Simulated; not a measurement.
**PbSe2: a single-point run**

Wanted: a converged single-point run for PbSe2, and a check of what comes out. The structure is shown as the input types it. The cell is built on a prototype (fluorite) and needn't be the phase found in nature.

Computed with an electronic-structure code (density functional or hybrid calculation with the settings of its input, plane waves (as first typed), unless a step's input says otherwise).

7 further runs of the same task are left out: 1 for a known fault of the program, 6 that didn't finish.

## Step 1: Starting point

Symmetry: Fm-3m, No. 225, cubic system. The conventional cell has a = 7.073 Å, b = 7.073 Å, c = 7.073 Å, α = 90.00°, β = 90.00°, γ = 90.00°. Pb (site symmetry m-3m) is surrounded by 8 Se at 3.06 Å. Se (site symmetry -43m) has 4 Pb at 3.06 Å as nearest neighbours.

Coordinates:

```
Pb Se
1.0
     0.00000    3.53633    3.53633
     3.53633    0.00000    3.53633
     3.53633    3.53633    0.00000
Pb Se
1 2
Direct
  0.00000 0.00000 0.00000
  0.25000 0.25000 0.25000
  0.75000 0.75000 0.75000
```

## Step 2: Input and run

Input file input.yaml:

```yaml
crystal:
  lattice:
    - [0.0, 3.5363334643, 3.5363334643]
    - [3.5363334643, 0.0, 3.5363334643]
    - [3.5363334643, 3.5363334643, 0.0]
  atoms:
    - { symbol: Pb, position: [0.0, 0.0, 0.0] }
    - { symbol: Se, position: [0.25, 0.25, 0.25] }
    - { symbol: Se, position: [0.75, 0.75, 0.75] }
kpoints:
  mp_grid: { grid: [4, 4, 4] }
hamiltonian:
  xc: pbe
scf:
  occupations: { method: fermi_dirac, width: 0.02 }
  n_extra_bands: 4
  mixing: { beta: 0.005 }
  max_iter: 81
output:
  forces: true
  stress: true
  eigenvalues: true
```

Command:

```console
dft run input.yaml --threads 4 --pin off --max-ram 3686MiB --backend cpu --events-out ev --progress --plain --runs-dir out
```

What happens when this is run?

The run converged and reported no error. That alone doesn't make the input a sound one.

In the input, scf.mixing.beta is 0.005. What could go wrong: mixing too weak. Here it converged all the same; such a setting changes the road, not the converged state.

To check: delete scf.mixing.beta (the default then holds).

Of two timed runs behind this (inputs of 3 atoms), the shorter took 0.84 s of wall time and the longer 1.2 s, on 4 threads (processor not recorded). Of these: PBE single point, 0.84 s. The program was a development build.
